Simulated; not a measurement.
# Ho3F2: a trial structure relaxed, part 2 of 4

Aim: relax a trial structure of Ho3F2 and see where it ends.

DFT PBE, scalar-relativistic, plane waves, PAW; 4f electrons in the core of a trivalent norm-conserving potential. The steps go on from the part before.

## (3) Rough relaxation on the coarse mesh

Changes to input.yaml since step 2:

```diff
@@ -27 +27,6 @@
   eigenvalues: true
+relax:
+  adjacent_minimum: "off"
+  f_tol: 0.04
+  max_steps: 70
+  cell: { stress_tol: 0.4 }
```

Started as:

```bash
> dft run input.yaml --threads 1 --pin off --max-ram 2560MiB --backend cpu --events-out ev --progress --plain --runs-dir out
```

The program printed:

```text
Warning: RAYON_NUM_THREADS=1 ignored (pool sized by the plan → 1); use --threads N
Ho: read from a norm-conserving record beside PAW files; such a site has no one-centre terms, and under a hybrid no exact exchange with its core (scaled_semilocal), whatever hamiltonian.pseudopotentials.frozen_core_exchange says
Engine: dft, aarch64-unknown-linux-gnu
[... 4 set-up lines as earlier in the session ...]
  parameter kappa = 0.804
  parameter beta = 0.06672455060314922
  exchange = pbe_x(kappa = kappa, mu = beta*pi^2/3)
  correlation = pbe_c(beta = beta)
Crystal: 5 atoms, lattice volume = 89.243 Å³
Basis set: ecut = 690 eV, 3683 PW (Γ), exchange–correlation on 80×80×96 points (8 copies of the dense FFT grid, shifted against one another)
Bands: 29, of which v1, the nominal top of the filled ones, is band 24 counted from 1 (23 counted from 0)
Symmetry: 12 space group operations
Space group: P-3m1 (ITA 164), of the structure as read, at distance tolerance 4.5e-5 Å
k-points: 24 of 144
Non-local potential: Ho, projectors of the file, l = 0: 2, l = 1: 2, l = 2: 2, l = 3: 1
Non-local potential: F, projectors of the file, l = 0: 2, l = 1: 2, l = 2: 1
PAW form: soft (Blöchl's): semilocal exchange-correlation on the pseudo side does not see the compensation charge
PAW one-centre angular grid: F, 110 points (default); XC on 64 Gauss nodes
Initial density: superposition of atomic densities (chi_scale 0.1, normalization cell, long waves kept (reshape's long-wave potential 0.15 eV rms))
Initial wavefunctions: pseudopotential atomic-orbital guess
Functional: x = pbe(κ = 0.804, μ = 0.2195149727645171), c = pbe(β = 0.06672455060314922)
SCF iter   1: F=—  HF=-5258.526811 eV  |F-HF|=—  |Δ(HF+E_count)|=         —  Δρ=5.21e-1  dr2=3.48e2  ethr=3.10e-3  ⟨swp⟩=6.5  Hψ=3323  notcnv=0
preconditioner: auto → Kerker (q_TF=auto, 2.452 Å⁻¹)  [metal: Δε(μ)=0.011 eV  Ē_g=6.305 eV  σ=0.100 eV  W_gap=0.06  n_scr=22 (ndim 8)  ℏωp=18.9 eV  f_vac=0.000  D(μ)=7.36/eV (n_scr^D=84)]
SCF iter   2: F=—  HF=-5224.585244 eV  |F-HF|=—  |Δ(HF+E_count)|=    3.39e1  Δρ=8.35e-2  dr2=1.66e1  ethr=3.10e-3  ⟨swp⟩=5.5  Hψ=2202  notcnv=0  defer=12
SCF iter   3: F=—  HF=-5222.281237 eV  |F-HF|=—  |Δ(HF+E_count)|=    2.30e0  Δρ=4.55e-2  dr2=6.51e0  ethr=3.10e-3  ⟨swp⟩=4.6  Hψ=1480  notcnv=0  defer=18
SCF iter   4: F=—  HF=-5220.225729 eV  |F-HF|=—  |Δ(HF+E_count)|=    2.06e0  Δρ=1.60e-2  dr2=3.55e-1  ethr=3.10e-3  ⟨swp⟩=5.8  Hψ=1920  notcnv=0  defer=15
SCF iter   5: F=—  HF=-5220.237867 eV  |F-HF|=—  |Δ(HF+E_count)|=   1.21e-2  Δρ=6.70e-3  dr2=1.05e-1  ethr=7.55e-4  ⟨swp⟩=4.6  Hψ=1648  notcnv=0  defer=13
SCF iter   6: F=—  HF=-5220.215683 eV  |F-HF|=—  |Δ(HF+E_count)|=   2.22e-2  Δρ=2.93e-3  dr2=1.81e-2  ethr=2.22e-4  ⟨swp⟩=1.6  Hψ=880  notcnv=0  defer=11
SCF iter   7: F=—  HF=-5220.210894 eV  |F-HF|=—  |Δ(HF+E_count)|=   4.79e-3  Δρ=6.47e-4  dr2=3.58e-4  ethr=3.86e-5  ⟨swp⟩=2.3  Hψ=1054  notcnv=0  defer=11
SCF iter   8: F=—  HF=-5220.210869 eV  |F-HF|=—  |Δ(HF+E_count)|=   2.44e-5  Δρ=2.57e-4  dr2=6.40e-5  ethr=7.62e-7  ⟨swp⟩=2.8  Hψ=1253  notcnv=0  defer=11
SCF iter   9: F=—  HF=-5220.210950 eV  |F-HF|=—  |Δ(HF+E_count)|=   8.11e-5  Δρ=9.88e-5  dr2=1.07e-5  ethr=1.36e-7  ⟨swp⟩=2.0  Hψ=916  notcnv=0  defer=11
SCF iter  10: F=—  HF=-5220.210948 eV  |F-HF|=—  |Δ(HF+E_count)|=   2.28e-6  Δρ=1.38e-5  dr2=2.66e-7  ethr=2.28e-8  ⟨swp⟩=2.0  Hψ=1075  notcnv=0  defer=11
SCF iter  11: F=-5220.210948 eV  HF=-5220.210948 eV  |F-HF|=1.33e-8  |Δ(HF+E_count)|=   2.80e-8  Δρ=5.57e-6  dr2=1.91e-8  ethr=2.13e-10  ⟨swp⟩=14.3  Hψ=4978  notcnv=0
SCF 1 converged in 11 iterations: F = -5220.210948 eV  dr2 = 1.91e-8
relax step   1: F+E_penalty+E_count = -5220.21094796 eV  Δ(F+E_penalty+E_count) = +0.000e0 eV  max|allowed force component| = 9.546e-1 eV/Å  Δτ_max = 0.0000 Å  P = +8.059 GPa  Ω = 89.243 Å³  (11 SCF iters, dr2 threshold 1.00e-7 eV, accepted)
Crystal: 5 atoms, lattice volume = 99.278 Å³
Basis set: ecut = 690 eV, 4067 PW (Γ), exchange–correlation on 80×80×96 points (8 copies of the dense FFT grid, shifted against one another)
Initial density: handed on by an earlier stage of this run
Initial wavefunctions: those handed on with the density
iter 1 solved again at ethr=2.50e-3 eV; its pass at ethr=3.10e-3 eV (dr2=1.18e0 eV) is discarded
SCF iter   1: F=—  HF=-5221.304040 eV  |F-HF|=—  |Δ(HF+E_count)|=         —  Δρ=3.20e-2  dr2=1.19e0  ethr=2.50e-3  ⟨swp⟩=1.0  Hψ=4885  notcnv=0
preconditioner: auto → Kerker (q_TF=auto, 2.409 Å⁻¹)  [metal: Δε(μ)=0.021 eV  Ē_g=6.833 eV  σ=0.100 eV  W_gap=0.12  n_scr=22 (ndim 8)  ℏωp=16.2 eV  f_vac=0.000  D(μ)=5.34/eV (n_scr^D=52)]
SCF iter   2: F=—  HF=-5221.031267 eV  |F-HF|=—  |Δ(HF+E_count)|=   2.73e-1  Δρ=1.58e-2  dr2=2.89e-1  ethr=2.50e-3  ⟨swp⟩=2.5  Hψ=1126  notcnv=0
SCF iter   3: F=—  HF=-5220.946444 eV  |F-HF|=—  |Δ(HF+E_count)|=   8.48e-2  Δρ=5.87e-3  dr2=6.71e-2  ethr=6.14e-4  ⟨swp⟩=2.5  Hψ=1428  notcnv=0  defer=11
SCF iter   4: F=—  HF=-5220.927825 eV  |F-HF|=—  |Δ(HF+E_count)|=   1.86e-2  Δρ=2.69e-3  dr2=9.32e-3  ethr=1.43e-4  ⟨swp⟩=2.0  Hψ=1114  notcnv=0  defer=11
SCF iter   5: F=—  HF=-5220.925435 eV  |F-HF|=—  |Δ(HF+E_count)|=   2.39e-3  Δρ=7.91e-4  dr2=6.46e-4  ethr=1.98e-5  ⟨swp⟩=2.0  Hψ=1234  notcnv=0  defer=10
SCF iter   6: F=—  HF=-5220.925381 eV  |F-HF|=—  |Δ(HF+E_count)|=   5.40e-5  Δρ=3.42e-4  dr2=9.25e-5  ethr=1.37e-6  ⟨swp⟩=2.5  Hψ=1187  notcnv=0  defer=10
SCF iter   7: F=—  HF=-5220.925487 eV  |F-HF|=—  |Δ(HF+E_count)|=   1.07e-4  Δρ=7.09e-5  dr2=4.91e-6  ethr=1.97e-7  ⟨swp⟩=2.2  Hψ=1207  notcnv=0  defer=9
SCF iter   8: F=-5220.925487 eV  HF=-5220.925487 eV  |F-HF|=6.49e-8  |Δ(HF+E_count)|=   3.80e-7  Δρ=1.39e-5  dr2=2.12e-7  ethr=1.06e-9  ⟨swp⟩=10.5  Hψ=4779  notcnv=0
SCF 2 converged in 8 iterations: F = -5220.925487 eV  dr2 = 2.12e-7
relax step   2: F+E_penalty+E_count = -5220.92548695 eV  Δ(F+E_penalty+E_count) = -7.145e-1 eV  max|allowed force component| = 8.850e-1 eV/Å  Δτ_max = 0.1353 Å  P = +1.971 GPa  Ω = 99.278 Å³  energy of the carried Pulay correction = -5.625e-4 eV  (8 SCF iters, dr2 threshold 5.00e-7 eV, accepted)
Crystal: 5 atoms, lattice volume = 103.437 Å³
Basis set: ecut = 690 eV, 4253 PW (Γ), exchange–correlation on 80×80×96 points (8 copies of the dense FFT grid, shifted against one another)
iter 1 solved again at ethr=2.01e-3 eV; its pass at ethr=3.10e-3 eV (dr2=9.43e-1 eV) is discarded
SCF iter   1: F=—  HF=-5221.691215 eV  |F-HF|=—  |Δ(HF+E_count)|=         —  Δρ=3.49e-2  dr2=9.39e-1  ethr=2.01e-3  ⟨swp⟩=1.0  Hψ=4660  notcnv=0
preconditioner: auto → Kerker (q_TF=auto, 2.392 Å⁻¹)  [metal: Δε(μ)=0.027 eV  Ē_g=6.277 eV  σ=0.100 eV  W_gap=0.15  n_scr=22 (ndim 8)  ℏωp=15.9 eV  f_vac=0.000  D(μ)=5.87/eV (n_scr^D=58)]
SCF iter   2: F=—  HF=-5221.434736 eV  |F-HF|=—  |Δ(HF+E_count)|=   2.56e-1  Δρ=1.72e-2  dr2=2.81e-1  ethr=2.00e-3  ⟨swp⟩=2.3  Hψ=1044  notcnv=0
SCF iter   3: F=—  HF=-5221.331760 eV  |F-HF|=—  |Δ(HF+E_count)|=   1.03e-1  Δρ=3.28e-3  dr2=9.13e-3  ethr=5.99e-4  ⟨swp⟩=3.1  Hψ=1277  notcnv=0
SCF iter   4: F=—  HF=-5221.331015 eV  |F-HF|=—  |Δ(HF+E_count)|=   7.45e-4  Δρ=2.16e-3  dr2=3.28e-3  ethr=1.94e-5  ⟨swp⟩=2.7  Hψ=1238  notcnv=0
SCF iter   5: F=—  HF=-5221.330300 eV  |F-HF|=—  |Δ(HF+E_count)|=   7.16e-4  Δρ=5.94e-4  dr2=3.26e-4  ethr=6.99e-6  ⟨swp⟩=2.3  Hψ=1111  notcnv=0
SCF iter   6: F=—  HF=-5221.330488 eV  |F-HF|=—  |Δ(HF+E_count)|=   1.88e-4  Δρ=2.04e-4  dr2=5.53e-5  ethr=6.95e-7  ⟨swp⟩=2.2  Hψ=1264  notcnv=0
SCF iter   7: F=—  HF=-5221.330483 eV  |F-HF|=—  |Δ(HF+E_count)|=   4.29e-6  Δρ=4.80e-5  dr2=3.33e-6  ethr=1.18e-7  ⟨swp⟩=2.1  Hψ=1020  notcnv=0
SCF iter   8: F=-5221.330484 eV  HF=-5221.330484 eV  |F-HF|=8.39e-8  |Δ(HF+E_count)|=   4.93e-7  Δρ=1.40e-5  dr2=3.29e-7  ethr=1.06e-9  ⟨swp⟩=10.8  Hψ=4407  notcnv=0
SCF 3 converged in 8 iterations: F = -5221.330484 eV  dr2 = 3.29e-7
relax step   3: F+E_penalty+E_count = -5221.33048367 eV  Δ(F+E_penalty+E_count) = -4.050e-1 eV  max|allowed force component| = 7.330e-1 eV/Å  Δτ_max = 0.1933 Å  P = +1.343 GPa  Ω = 103.437 Å³  energy of the carried Pulay correction = -7.785e-4 eV  (8 SCF iters, dr2 threshold 5.00e-7 eV, accepted)
[... from here on, the SCF cycles and remarks between the steps are left out ...]
relax step   4: F+E_penalty+E_count = -5221.58810771 eV  Δ(F+E_penalty+E_count) = -2.576e-1 eV  max|allowed force component| = 4.631e-1 eV/Å  Δτ_max = 0.1958 Å  P = +2.422 GPa  Ω = 106.962 Å³  energy of the carried Pulay correction = -9.545e-4 eV  (8 SCF iters, dr2 threshold 5.00e-7 eV, accepted)
relax step   5: F+E_penalty+E_count = -5221.75179016 eV  Δ(F+E_penalty+E_count) = -1.637e-1 eV  max|allowed force component| = 4.788e-1 eV/Å  Δτ_max = 0.1966 Å  P = -0.967 GPa  Ω = 113.953 Å³  energy of the carried Pulay correction = -1.286e-3 eV  (9 SCF iters, dr2 threshold 5.00e-7 eV, accepted)
relax step   6: F+E_penalty+E_count = -5221.81536044 eV  Δ(F+E_penalty+E_count) = -6.357e-2 eV  max|allowed force component| = 6.342e-1 eV/Å  Δτ_max = 0.1938 Å  P = +0.939 GPa  Ω = 116.946 Å³  energy of the carried Pulay correction = -1.421e-3 eV  (8 SCF iters, dr2 threshold 5.00e-7 eV, accepted)
relax step   7: F+E_penalty+E_count = -5222.03791441 eV  Δ(F+E_penalty+E_count) = -2.226e-1 eV  max|allowed force component| = 3.695e-1 eV/Å  Δτ_max = 0.0312 Å  P = -0.332 GPa  Ω = 117.199 Å³  energy of the carried Pulay correction = -1.432e-3 eV  (8 SCF iters, dr2 threshold 5.00e-7 eV, accepted)
relax step   8: F+E_penalty+E_count = -5222.29446294 eV  Δ(F+E_penalty+E_count) = -2.565e-1 eV  max|allowed force component| = 3.908e-1 eV/Å  Δτ_max = 0.0347 Å  P = -0.667 GPa  Ω = 116.264 Å³  energy of the carried Pulay correction = -1.390e-3 eV  (8 SCF iters, dr2 threshold 5.00e-7 eV, accepted)
relax step   9: F+E_penalty+E_count = -5222.58247438 eV  Δ(F+E_penalty+E_count) = -2.880e-1 eV  max|allowed force component| = 4.480e-1 eV/Å  Δτ_max = 0.0331 Å  P = -0.557 GPa  Ω = 114.382 Å³  energy of the carried Pulay correction = -1.305e-3 eV  (7 SCF iters, dr2 threshold 5.00e-7 eV, accepted)
relax step  10: F+E_penalty+E_count = -5222.87754391 eV  Δ(F+E_penalty+E_count) = -2.951e-1 eV  max|allowed force component| = 5.236e-1 eV/Å  Δτ_max = 0.0380 Å  P = -0.051 GPa  Ω = 111.844 Å³  energy of the carried Pulay correction = -1.188e-3 eV  (7 SCF iters, dr2 threshold 5.00e-7 eV, accepted)
relax step  11: F+E_penalty+E_count = -5223.22548946 eV  Δ(F+E_penalty+E_count) = -3.479e-1 eV  max|allowed force component| = 3.637e-1 eV/Å  Δτ_max = 0.0812 Å  P = +1.813 GPa  Ω = 105.566 Å³  energy of the carried Pulay correction = -8.856e-4 eV  (8 SCF iters, dr2 threshold 5.00e-7 eV, accepted)
relax step  12: F+E_penalty+E_count = -5223.50364386 eV  Δ(F+E_penalty+E_count) = -2.782e-1 eV  max|allowed force component| = 3.334e-2 eV/Å  Δτ_max = 0.0511 Å  P = +1.736 GPa  Ω = 106.444 Å³  energy of the carried Pulay correction = -9.290e-4 eV  (8 SCF iters, dr2 threshold 5.00e-7 eV, accepted)
relax step  13: F+E_penalty+E_count = -5223.76484798 eV  Δ(F+E_penalty+E_count) = -2.612e-1 eV  max|allowed force component| = 4.454e-2 eV/Å  Δτ_max = 0.0260 Å  P = +1.604 GPa  Ω = 105.754 Å³  energy of the carried Pulay correction = -8.949e-4 eV  (7 SCF iters, dr2 threshold 5.00e-7 eV, accepted)
relax step  14: F+E_penalty+E_count = -5223.95531966 eV  Δ(F+E_penalty+E_count) = -1.905e-1 eV  max|allowed force component| = 1.266e-1 eV/Å  Δτ_max = 0.0246 Å  P = +1.212 GPa  Ω = 105.204 Å³  energy of the carried Pulay correction = -8.675e-4 eV  (7 SCF iters, dr2 threshold 5.00e-7 eV, accepted)
relax step  15: F+E_penalty+E_count = -5223.99615127 eV  Δ(F+E_penalty+E_count) = -4.083e-2 eV  max|allowed force component| = 3.872e-1 eV/Å  Δτ_max = 0.0651 Å  P = -1.494 GPa  Ω = 107.890 Å³  energy of the carried Pulay correction = -9.998e-4 eV  (8 SCF iters, dr2 threshold 5.00e-7 eV, accepted)
relax step  16: F+E_penalty+E_count = -5223.85612970 eV  Δ(F+E_penalty+E_count) = +1.400e-1 eV  max|allowed force component| = 7.649e-1 eV/Å  Δτ_max = 0.0679 Å  P = +2.297 GPa  Ω = 102.086 Å³  energy of the carried Pulay correction = -7.094e-4 eV  (9 SCF iters, dr2 threshold 5.00e-7 eV, rejected (line search))
relax step  17: F+E_penalty+E_count = -5224.04718518 eV  Δ(F+E_penalty+E_count) = -5.103e-2 eV  max|allowed force component| = 5.733e-2 eV/Å  Δτ_max = 0.0266 Å  P = +0.208 GPa  Ω = 104.962 Å³  energy of the carried Pulay correction = -8.554e-4 eV  (10 SCF iters, accepted)
relax step  18: F+E_penalty+E_count = -5224.04808749 eV  Δ(F+E_penalty+E_count) = -9.023e-4 eV  max|allowed force component| = 2.811e-2 eV/Å  Δτ_max = 0.0063 Å  P = -0.142 GPa  Ω = 105.531 Å³  energy of the carried Pulay correction = -8.838e-4 eV  (7 SCF iters, dr2 threshold 2.05e-7 eV, accepted)
relax step  19: F+E_penalty+E_count = -5224.80938379 eV  Δ(F+E_penalty+E_count) = -7.613e-1 eV  max|allowed force component| = 4.108e-2 eV/Å  Δτ_max = 0.0000 Å  P = +4.185 GPa  Ω = 105.531 Å³  stress off target by 1.15e1 GPa  SCF on the basis re-selected at this cell (its energy is not comparable with the rows above)  (7 SCF iters)
relax step  20: F+E_penalty+E_count = -5224.97234095 eV  Δ(F+E_penalty+E_count) = -1.630e-1 eV  max|allowed force component| = 1.146e-2 eV/Å  Δτ_max = 0.0075 Å  P = +3.174 GPa  Ω = 106.997 Å³  energy of the carried Pulay correction = -1.084e-4 eV  (7 SCF iters, dr2 threshold 5.00e-7 eV, accepted)
relax step  21: F+E_penalty+E_count = -5225.12852989 eV  Δ(F+E_penalty+E_count) = -1.562e-1 eV  max|allowed force component| = 5.834e-2 eV/Å  Δτ_max = 0.0130 Å  P = +2.206 GPa  Ω = 108.552 Å³  energy of the carried Pulay correction = -2.510e-4 eV  (8 SCF iters, dr2 threshold 5.00e-7 eV, accepted)
relax step  22: F+E_penalty+E_count = -5225.21918418 eV  Δ(F+E_penalty+E_count) = -9.065e-2 eV  max|allowed force component| = 4.652e-2 eV/Å  Δτ_max = 0.0065 Å  P = +1.026 GPa  Ω = 110.623 Å³  energy of the carried Pulay correction = -4.911e-4 eV  (7 SCF iters, dr2 threshold 5.00e-7 eV, accepted)
relax step  23: F+E_penalty+E_count = -5225.24945041 eV  Δ(F+E_penalty+E_count) = -3.027e-2 eV  max|allowed force component| = 3.360e-2 eV/Å  Δτ_max = 0.0031 Å  P = -0.012 GPa  Ω = 112.793 Å³  energy of the carried Pulay correction = -8.172e-4 eV  (7 SCF iters, dr2 threshold 5.00e-7 eV, accepted)
Basis set: ecut = 690 eV, 4617 PW (Γ), exchange–correlation on 72×72×160 points (8 copies of the dense FFT grid, shifted against one another)
iter 1 solved again at ethr=4.36e-7 eV; its pass at ethr=3.10e-3 eV (dr2=2.05e-4 eV) is discarded
SCF iter   1: F=—  HF=-5225.256399 eV  |F-HF|=—  |Δ(HF+E_count)|=         —  Δρ=3.81e-4  dr2=1.25e-5  ethr=4.36e-7  ⟨swp⟩=4.6  Hψ=5490  notcnv=0
preconditioner: auto → Kerker (q_TF=auto, 2.358 Å⁻¹)  [metal: Δε(μ)=0.025 eV  Ē_g=7.492 eV  σ=0.100 eV  W_gap=0.14  n_scr=24 (ndim 8)  ℏωp=15.2 eV  f_vac=0.000  D(μ)=3.12/eV (n_scr^D=24)]
SCF iter   2: F=—  HF=-5225.256406 eV  |F-HF|=—  |Δ(HF+E_count)|=   6.46e-6  Δρ=1.98e-4  dr2=3.43e-6  ethr=2.66e-8  ⟨swp⟩=2.5  Hψ=1185  notcnv=0
SCF iter   3: F=—  HF=-5225.256361 eV  |F-HF|=—  |Δ(HF+E_count)|=   4.49e-5  Δρ=1.01e-5  dr2=6.07e-8  ethr=7.29e-9  ⟨swp⟩=2.1  Hψ=1214  notcnv=0
SCF iter   4: F=—  HF=-5225.256361 eV  |F-HF|=—  |Δ(HF+E_count)|=   9.96e-9  Δρ=2.77e-6  dr2=1.09e-8  ethr=1.29e-10  ⟨swp⟩=3.1  Hψ=1464  notcnv=0
SCF iter   5: F=-5225.256361 eV  HF=-5225.256361 eV  |F-HF|=3.69e-10  |Δ(HF+E_count)|=   3.04e-9  Δρ=9.91e-7  dr2=1.64e-9  ethr=6.81e-12  ⟨swp⟩=9.0  Hψ=3670  notcnv=0
SCF 24 converged in 5 iterations: F = -5225.256361 eV  dr2 = 1.64e-9
relax step  24: F+E_penalty+E_count = -5225.25636089 eV  Δ(F+E_penalty+E_count) = -6.910e-3 eV  max|allowed force component| = 3.400e-2 eV/Å  Δτ_max = 0.0000 Å  P = +0.085 GPa  Ω = 112.793 Å³  stress off target by 2.43e-1 GPa  SCF on the basis re-selected at this cell (its energy is not comparable with the rows above)  (5 SCF iters)
basis re-selected at this cell: Δ(F+E_penalty+E_count) = -6.910e-3 eV, ΔP = +0.097 GPa vs the last step (what re-selecting the basis moved, of the pressure what is left beyond the Pulay correction that the steps carried, after the strain that the cell walked since its last selection, with what the two solves' SCF thresholds leave and, on support functions, any second-order correction that the steps lacked; it is no measure of the basis error at this ecutwfc). The dense FFT grid was sized anew with the basis: this SCF ran on 36×36×80 points, the steps before it on 36×36×72, so part of this shift can come from that change (see relax.cell in the input reference). This SCF's stress stands 2.43e-1 GPa from its target on what of the cell is left free (relax.cell.stress_tol is 4.00e-1 GPa) and its largest allowed force component is 3.40e-2 eV/Å (relax.f_tol is 4.00e-2 eV/Å): within both
SCF converged after 5 iterations
Free energy (F): -5225.256361 eV
Harris-Foulkes:  -5225.256361 eV  (|F-HF|=3.69e-10)
Internal energy: -5225.240741 eV  (E = F + TS)
E sigma→0 (E₀):  -5225.248551 eV
Entropy (-TS):   -0.015620 eV (-3.124 meV/atom)
Fermi energy:    10.068672 eV
--- Per-component energies (eV) ---
  E_band       = -500.437930
  E_kinetic    = 1296.692254
  E_local      = -3882.599123  (includes V_loc(G=0)·N_el)
  E_nonlocal   = 190.400917
  E_hartree    = 1421.358750
  E_xc         = -1063.185213
  E_vxc        = -814.696105  (∫ρ·V_xc dr)
  E_paw        = -401.785552  (= ΣΔE_a)
  E_vpaw       = -132.953096  (= ΣTr[D̂ρ^β])
  E_aug_tail   = 0.000375  (compensation charges beyond the density's cutoff)
  E_ewald      = -2786.123151
  E_smearing   = -0.015620  (= −TS)
  E_closure    = 0.000000  (closes the sum)
  Σ components = -5225.256361   (vs F -5225.256361, Δ=0.00e0)
--- Forces (eV/Å), atoms counted from 1 ---
  atom   1  Ho     0.00000000    -0.00000000     0.00000000
  atom   2  Ho    -0.00000000     0.00000000    -0.03400094
  atom   3  Ho     0.00000000    -0.00000000     0.03400094
  atom   4  F      0.00000000    -0.00000000     0.00908743
  atom   5  F      0.00000000     0.00000000    -0.00908743
  max |Σ_I F_I| component: 1.39e-17 eV/Å
--- Stress (GPa, compression-positive) ---
        0.005967      -0.000000       0.000000
       -0.000000       0.005967      -0.000000
        0.000000      -0.000000       0.243332
  P = ⅓ Tr σ = 0.0851 GPa (0.851 kbar)
--- Band table (eV; the first three rows and the last of 24) ---
  k-point 0: bands = ["-40.7349", "-39.6660", "-39.6496", "-17.7089", "-17.3737", "-15.6363", "-15.6363", "-14.9403", "-14.5635", "-14.3119", "-14.2925", "-14.2925", "-14.2539", "-14.2539", "-0.2020", "-0.2020", "0.8201", "1.3442", "2.1368", "2.1368", "5.6955", "7.4168", "9.5269", "11.3204", "11.3204", "11.7618", "11.7618", "12.0033", "12.3614"]
  k-point 1: bands = ["-40.7349", "-39.6660", "-39.6496", "-17.7075", "-17.3756", "-15.6363", "-15.6363", "-14.9454", "-14.5420", "-14.3279", "-14.2923", "-14.2923", "-14.2541", "-14.2541", "-0.2019", "-0.2019", "0.8338", "1.3250", "2.1365", "2.1365", "5.8240", "7.1325", "9.8779", "11.3364", "11.3364", "11.4471", "11.8189", "11.8189", "12.5206"]
  k-point 2: bands = ["-40.7349", "-39.6660", "-39.6495", "-17.7062", "-17.3775", "-15.6363", "-15.6363", "-14.9502", "-14.5173", "-14.3474", "-14.2921", "-14.2921", "-14.2543", "-14.2543", "-0.2018", "-0.2018", "0.8485", "1.3047", "2.1363", "2.1363", "6.0098", "6.8217", "10.3826", "10.9124", "11.3516", "11.3516", "11.9096", "11.9096", "12.3459"]
  k-point 23: bands = ["-40.7092", "-39.6451", "-39.6451", "-18.1868", "-18.1868", "-15.3625", "-14.9137", "-14.9137", "-14.4625", "-14.4622", "-14.4622", "-14.3921", "-14.2741", "-14.2741", "0.0541", "0.7004", "0.7004", "1.7693", "1.7693", "2.0294", "9.2199", "9.6322", "9.8850", "9.8850", "10.1482", "10.1482", "10.4577", "12.5373", "12.5373"]
--- Relaxed structure (22 steps of the walk, 21 accepted, 2 SCFs on fresh bases) ---
  F+E_penalty+E_count = -5225.25636089 eV   max|allowed force component| = 3.400e-2 eV/Å   (the final SCF, on the basis selected at the relaxed cell)
  cell:  # Å, volume = 112.7928 Å³
    - [3.7942618574144458, -9.871577661340619e-34, 1.83660904223107e-16]
    - [-1.8971309287072229, 3.285927157131239, -9.18304521115535e-17]
    - [2.2175352344785904e-16, -6.109442024831232e-33, 9.046822188074394]
  atoms:
    - { symbol: Ho, position: [4.52204145770856e-34, -5.227813457232203e-34, -2.121092850895643e-18] }
    - { symbol: Ho, position: [0.33333333333333337, 0.6666666666666667, 0.6588787161489006] }
    - { symbol: Ho, position: [0.6666666666666665, 0.33333333333333337, 0.3411212838510994] }
    - { symbol: F, position: [0.33333333333333337, 0.6666666666666667, -0.07098178019869436] }
    - { symbol: F, position: [0.6666666666666665, 0.33333333333333337, 1.0709817801986943] }
```

Run time: 2.8 min. Hardware: 1 thread of Arm Neoverse V2, shared host; peak memory 0.45 GiB.

Step by step:

| step | E - E(step 1) (eV/cell) | largest force component (eV/Å) | pressure (GPa) | volume (Å³) |
| --- | --- | --- | --- | --- |
| 1 | 0.0000 | 0.9546 | 8.06 | 89.24 |
| 2 | -0.7145 | 0.8850 | 1.97 | 99.28 |
| 3 | -1.1195 | 0.7330 | 1.34 | 103.44 |
| 4 | -1.3772 | 0.4631 | 2.42 | 106.96 |
| 5 | -1.5408 | 0.4788 | -0.97 | 113.95 |
| 6 | -1.6044 | 0.6342 | 0.94 | 116.95 |
| 7 | -1.8270 | 0.3695 | -0.33 | 117.20 |
| 8 | -2.0835 | 0.3908 | -0.67 | 116.26 |
| 9 | -2.3715 | 0.4480 | -0.56 | 114.38 |
| 10 | -2.6666 | 0.5236 | -0.05 | 111.84 |
| 11 | -3.0145 | 0.3637 | 1.81 | 105.57 |
| 12 | -3.2927 | 0.0333 | 1.74 | 106.44 |
| 13 | -3.5539 | 0.0445 | 1.60 | 105.75 |
| 14 | -3.7444 | 0.1266 | 1.21 | 105.20 |
| 15 | -3.7852 | 0.3872 | -1.49 | 107.89 |
| 16 | -3.6452 | 0.7649 | 2.30 | 102.09 |
| 17 | -3.8362 | 0.0573 | 0.21 | 104.96 |
| 18 | -3.8371 | 0.0281 | -0.14 | 105.53 |
| 19 | -4.5984 | 0.0411 | 4.19 | 105.53 |
| 20 | -4.7614 | 0.0115 | 3.17 | 107.00 |
| 21 | -4.9176 | 0.0583 | 2.21 | 108.55 |
| 22 | -5.0082 | 0.0465 | 1.03 | 110.62 |
| 23 | -5.0385 | 0.0336 | -0.01 | 112.79 |
| 24 | -5.0454 | 0.0340 | 0.09 | 112.79 |

Step 1 is the start. Steps 19, 24 each repeat the geometry before them on a plane-wave basis chosen anew, so the energy can jump there without any move. Step 16 was tried and not accepted.

|  | before | after | change |
| --- | --- | --- | --- |
| a (Å) | 4.403 | 3.794 | -13.8 % |
| b (Å) | 4.403 | 3.794 | -13.8 % |
| c (Å) | 5.316 | 9.047 | +70.2 % |
| volume (Å³/atom) | 17.85 | 22.56 | +26.4 % |
| shortest distance (Å) | 2.589 | 2.283 | -11.8 % |
| space group (0.01 Å) | P-3m1 | P-3m1 | same |


The run keeps the 12 symmetry operations of the start, so it could not have lowered the symmetry.

(Continued in part 3 of 4.)
